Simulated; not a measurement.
# CH5GaO: molecular dynamics, part 2 of 2

The plan is to follow the molecule's vibrations and see whether its bonds hold. The start is relaxed first. Runs: 150 steps of 0.25 fs under a Nosé-Hoover thermostat at 1000 K; 150 steps of 0.25 fs at constant energy, with velocities drawn for 2000 K.

RHF/def2-SVP. The steps go on from the part before.

### Step 7. Run 2

150 steps of 0.25 fs at constant energy, with velocities drawn for 2000 K, from the relaxed start. H is given a mass of 3.016 u.

Contents of input.yaml:

```yaml
crystal:
  periodic: [false, false, false]
  atoms:
    - { symbol: Ga, position_ang: [-0.058035, -0.144083, -0.055586] }
    - { symbol: H, position_ang: [0.18584, -0.075404, 1.499905] }
    - { symbol: O, position_ang: [1.370717, -0.420572, -1.083003] }
    - { symbol: H, position_ang: [2.224212, -0.52161, -0.695008] }
    - { symbol: C, position_ang: [-1.780004, 0.031102, -1.003322] }
    - { symbol: H, position_ang: [-2.4264, -0.821317, -0.777381] }
    - { symbol: H, position_ang: [-2.313099, 0.933001, -0.694071] }
    - { symbol: H, position_ang: [-1.624431, 0.066983, -2.082134] }
basis:
  gaussian: { orbitals: def2-SVP }
hamiltonian:
  xc: hf
md:
  timestep: 0.25
  n_steps: 150
  ensemble: nve
  temperature: 2000.0
  initial_velocities: maxwell_boltzmann
  seed: 696427
  masses: [{ species: H, mass: 3.016 }]
```

Launch:

```bash
$ dft run input.yaml --threads 1 --pin off --max-ram 2048MiB --backend cpu --events-out ev --progress --plain --runs-dir out
```

Log (excerpt; [...] marks lines left out):

```text
Warning: RAYON_NUM_THREADS=1 ignored (pool sized by the plan → 1); use --threads N
[...]
Functional definition: HF
[...]
914 factors; integrals over basis functions are off by at most 3.6e-4 eV
[...]
mean field -55472.51097531 eV, -2038.5771777242 hartree, gradient 2.0e-5 eV, S^2 0.000000; 0 other end points of the search recorded, 0 dependent functions left out
[...]
reference -55472.51097531 eV, -2038.5771777242 hartree; 25, 25 occupied and 60, 60 virtual orbitals, 914 factors
md step     0: t =     0.00 fs  T =  2000.0 K  F+E_penalty+E_count = -55472.51097531 eV  E_kin = 1.551120 eV  conserved = -55470.95985532 eV  (32 SCF iters)
[...]
md step    18: t =     4.50 fs  T =  1394.8 K  F+E_penalty+E_count = -55472.04132151 eV  E_kin = 1.081767 eV  conserved = -55470.95955430 eV  (26 SCF iters)
[...]
md step    36: t =     9.00 fs  T =   680.7 K  F+E_penalty+E_count = -55471.48728917 eV  E_kin = 0.527889 eV  conserved = -55470.95940029 eV  (25 SCF iters)
[...]
md step    54: t =    13.50 fs  T =   813.3 K  F+E_penalty+E_count = -55471.59034433 eV  E_kin = 0.630773 eV  conserved = -55470.95957126 eV  (27 SCF iters)
[...]
md step    72: t =    18.00 fs  T =  1120.3 K  F+E_penalty+E_count = -55471.82851992 eV  E_kin = 0.868862 eV  conserved = -55470.95965810 eV  (26 SCF iters)
md step    73: t =    18.25 fs  T =  1123.4 K  F+E_penalty+E_count = -55471.83092356 eV  E_kin = 0.871264 eV  conserved = -55470.95965941 eV  (33 SCF iters)
md step    74: t =    18.50 fs  T =  1124.8 K  F+E_penalty+E_count = -55471.83200981 eV  E_kin = 0.872349 eV  conserved = -55470.95966094 eV  (26 SCF iters)
```

### Step 8. More of the same log: dynamics from the start

Output, continued (excerpt; [...] marks lines left out):

```text
md step    75: t =    18.75 fs  T =  1124.5 K  F+E_penalty+E_count = -55471.83175322 eV  E_kin = 0.872091 eV  conserved = -55470.95966249 eV  (26 SCF iters)
[...]
md step    94: t =    23.50 fs  T =   834.9 K  F+E_penalty+E_count = -55471.60707074 eV  E_kin = 0.647510 eV  conserved = -55470.95956058 eV  (26 SCF iters)
[...]
md step   113: t =    28.25 fs  T =   637.1 K  F+E_penalty+E_count = -55471.45349357 eV  E_kin = 0.494105 eV  conserved = -55470.95938814 eV  (26 SCF iters)
[...]
md step   132: t =    33.00 fs  T =  1280.3 K  F+E_penalty+E_count = -55471.95268082 eV  E_kin = 0.992985 eV  conserved = -55470.95969603 eV  (27 SCF iters)
[...]
md step   149: t =    37.25 fs  T =  1482.9 K  F+E_penalty+E_count = -55472.10975760 eV  E_kin = 1.150057 eV  conserved = -55470.95970057 eV  (35 SCF iters)
[...]
md step   150: t =    37.50 fs  T =  1477.6 K  F+E_penalty+E_count = -55472.10570954 eV  E_kin = 1.145994 eV  conserved = -55470.95971507 eV  (34 SCF iters)
Total energy: -55472.10570954 eV, -2038.5622844818 hartree
Atom 0 at    -0.045507    -0.174443    -0.121567 Å, force    -0.216328    -0.102243    -0.825796 eV/Å
Atom 1 at    -0.135128    -0.153878     1.450033 Å, force     0.285873    -0.065648     0.094841 eV/Å
Atom 2 at     1.586566    -0.272255    -0.936600 Å, force    -1.780932     0.350149    -0.031296 eV/Å
Atom 3 at     2.268431    -0.813067    -0.600260 Å, force     0.495695    -0.267349     0.399997 eV/Å
Atom 4 at    -1.927604     0.034917    -0.941247 Å, force     1.244980     1.001281    -1.611501 eV/Å
Atom 5 at    -2.585729    -0.549251    -0.344715 Å, force    -0.677448    -0.679717     0.614730 eV/Å
Atom 6 at    -2.148699     1.089086    -0.719220 Å, force    -0.107480    -0.101589     0.079807 eV/Å
Atom 7 at    -2.199586    -0.091348    -2.033020 Å, force     0.755641    -0.134885     1.279218 eV/Å
Dipole moment:    -0.087548    -0.164668     0.175030 e Å
```

Wall time 5.8 min (1 thread of Arm Neoverse N1, shared host); peak memory 0.15 GiB.

### Step 9. Frames and traces

The trajectory, every 8 steps (energies from step 0):

```csv
time (fs),T (K),potential energy change (meV/atom),total energy change (meV/atom)
0.0,2000,0.0,0.00
2.0,1835,16.0,0.02
4.0,1487,49.8,0.04
6.0,1127,84.7,0.04
8.0,803,116.1,0.05
10.0,613,134.6,0.06
12.0,669,129.1,0.05
14.0,865,110.1,0.03
16.0,1037,93.3,0.03
18.0,1120,85.3,0.02
20.0,1096,87.7,0.02
22.0,965,100.4,0.03
24.0,792,117.1,0.04
26.0,647,131.2,0.05
28.0,625,133.3,0.06
30.0,819,114.5,0.05
32.0,1141,83.3,0.03
34.0,1380,60.2,0.02
36.0,1476,50.8,0.03
37.5,1478,50.7,0.02
```

time (fs), T (K) and a bar:
```
      0.0       2000 ##############################
      1.8       1870 ###########################
      3.2       1624 ######################
      5.0       1304 ###############
      6.5       1041 #########
      8.2        768 ###
      9.8        624 
     11.5        634 
     13.0        762 ###
     14.8        938 #######
     16.2       1053 #########
     18.0       1120 ###########
     19.5       1113 ###########
     21.2       1024 #########
     22.8        901 ######
     24.5        751 ###
     26.0        647 #
     27.8        617 
     29.2        722 ##
     31.0        978 ########
     32.5       1215 #############
     34.2       1398 #################
     35.8       1469 ##################
     37.5       1478 ###################
```

### Step 10. Frames from the trajectory

Positions (Å) and forces (eV/Å):

```xyz
8
time_fs=4.8 T=1349 dE=0.5050
Ga   -0.064   -0.160   -0.079   -0.625    0.976    0.835
H     0.091   -0.002    1.472    0.079   -0.186    0.269
O     1.368   -0.386   -1.026    2.302   -0.591   -0.640
H     2.270   -0.567   -0.739   -1.315    0.281   -0.219
C    -1.799    0.037   -0.983    1.953    0.457   -0.215
H    -2.241   -0.844   -0.519   -1.120    0.061   -1.071
H    -2.251    0.979   -0.767   -0.825    0.467    1.119
H    -1.603    0.175   -2.052   -0.450   -1.465   -0.078
8
time_fs=9.5 T=639 dE=1.0562
Ga   -0.071   -0.173   -0.099   -0.312    1.528    1.494
H     0.002    0.057    1.460    0.123   -0.347    0.171
O     1.389   -0.358   -0.977   -0.168   -0.030   -1.664
H     2.253   -0.599   -0.790    1.473   -0.403    0.587
C    -1.787    0.052   -0.963    0.810    0.732    0.950
H    -2.132   -0.855   -0.340   -1.128    1.303   -2.242
H    -2.239    1.044   -0.767   -0.202   -0.926    1.081
H    -1.612    0.185   -2.029   -0.594   -1.857   -0.377
8
time_fs=14.0 T=865 dE=0.8806
Ga   -0.079   -0.181   -0.114    0.645    1.617    2.036
H    -0.074    0.091    1.460    0.208   -0.458   -0.037
O     1.414   -0.334   -0.950    1.577   -0.573   -1.196
H     2.296   -0.647   -0.809   -0.477    0.150    0.244
C    -1.762    0.077   -0.933   -0.043    0.877   -0.309
H    -2.104   -0.790   -0.309   -1.389    0.555   -1.556
H    -2.243    1.054   -0.698    0.183   -1.015    0.498
H    -1.659    0.077   -2.026   -0.703   -1.153    0.320
8
time_fs=18.8 T=1124 dE=0.6792
Ga   -0.085   -0.184   -0.124    2.007    1.243    2.054
H    -0.139    0.095    1.459    0.331   -0.485   -0.126
O     1.458   -0.315   -0.938    0.839   -0.542   -0.691
H     2.321   -0.690   -0.809   -0.670    0.240    0.255
C    -1.735    0.117   -0.909   -0.437   -0.655   -2.519
H    -2.172   -0.692   -0.375   -1.404   -1.027    0.272
H    -2.240    1.006   -0.591   -0.221    0.695   -0.111
H    -1.757   -0.112   -2.000   -0.444    0.531    0.867
8
time_fs=23.5 T=835 dE=0.9039
Ga   -0.084   -0.184   -0.127    2.682    0.680    1.540
H    -0.181    0.065    1.449    0.416   -0.394   -0.045
O     1.510   -0.301   -0.935   -1.866    0.443   -0.462
H     2.315   -0.724   -0.788    1.029   -0.603    0.550
C    -1.719    0.144   -0.923   -2.689   -2.386   -0.518
H    -2.329   -0.647   -0.435    0.304   -0.051    0.509
H    -2.247    0.995   -0.493    0.147    0.652   -1.077
H    -1.885   -0.265   -1.925   -0.024    1.659   -0.497
8
time_fs=28.0 T=625 dE=1.0668
Ga   -0.077   -0.182   -0.127    2.084    0.345    0.665
H    -0.193    0.010    1.437    0.416   -0.263    0.147
O     1.542   -0.287   -0.938    0.054   -0.780    0.247
H     2.347   -0.780   -0.738   -1.280    0.725    0.035
C    -1.746    0.134   -0.945   -3.294   -1.801    1.733
H    -2.464   -0.614   -0.457    1.246    0.372    0.589
H    -2.244    1.025   -0.470    0.608   -0.175   -1.716
H    -2.010   -0.308   -1.884    0.166    1.577   -1.700
8
time_fs=32.8 T=1249 dE=0.5826
Ga   -0.063   -0.178   -0.123    0.981    0.135   -0.393
H    -0.177   -0.066    1.435    0.367   -0.154    0.266
O     1.573   -0.279   -0.938   -1.270   -0.101    0.189
H     2.315   -0.801   -0.678   -0.187    0.136    0.224
C    -1.828    0.091   -0.944   -0.958   -0.891    0.147
H    -2.531   -0.562   -0.436    0.178   -0.606    1.037
H    -2.204    1.053   -0.558    0.207    0.190   -1.046
H    -2.128   -0.242   -1.945    0.683    1.292   -0.425
8
time_fs=37.5 T=1478 dE=0.4053
Ga   -0.045   -0.174   -0.122   -0.216   -0.102   -0.826
H    -0.135   -0.154    1.450    0.286   -0.066    0.095
O     1.587   -0.272   -0.937   -1.781    0.350   -0.031
H     2.268   -0.813   -0.600    0.496   -0.267    0.400
C    -1.928    0.035   -0.941    1.245    1.001   -1.611
H    -2.586   -0.549   -0.345   -0.677   -0.680    0.615
H    -2.149    1.089   -0.719   -0.107   -0.102    0.080
H    -2.200   -0.091   -2.033    0.756   -0.135    1.279
```

On run 2: The temperature starts at 2000 K and averages 1012 K in the second half, where it ranges from 611 to 1486 K. About half is expected from a start at a minimum: kinetic energy passes into potential energy until both shares match. The total energy strays from its start by at most 0.06 meV/atom, under 0.1 % of the mean kinetic energy, which is good for a step of 0.25 fs. The bonds all hold.

### Step 11. Summary of results

This closing draws on all 2 parts.

| quantity | value |
| --- | --- |
| relaxation of the start | 8 moves, 0.405 eV lower |
| run 1: length | 150 steps of 0.25 fs |
| run 1: temperature, first and last step | 1000 and 926 K |
| run 1: temperature, second half | mean 1002 K, from 765 to 1235 K |
| run 1: potential energy, second half | +110 meV/atom from this run's first step |
| run 1: largest change of the conserved energy | 0.21 meV/atom |
| run 1: bonds formed or broken | 0 |
| run 2: length | 150 steps of 0.25 fs |
| run 2: temperature, first and last step | 2000 and 1478 K |
| run 2: temperature, second half | mean 1012 K, from 611 to 1486 K |
| run 2: potential energy, second half | +96 meV/atom from this run's first step |
| run 2: largest change of the total energy | 0.06 meV/atom |
| run 2: bonds formed or broken | 0 |

What this shows: Mean temperatures of the second halves: 1002 K, 1012 K. No bond formed or broke in any run. A run of 38 fs with 8 atoms shows the motion but fixes no equilibrium value.
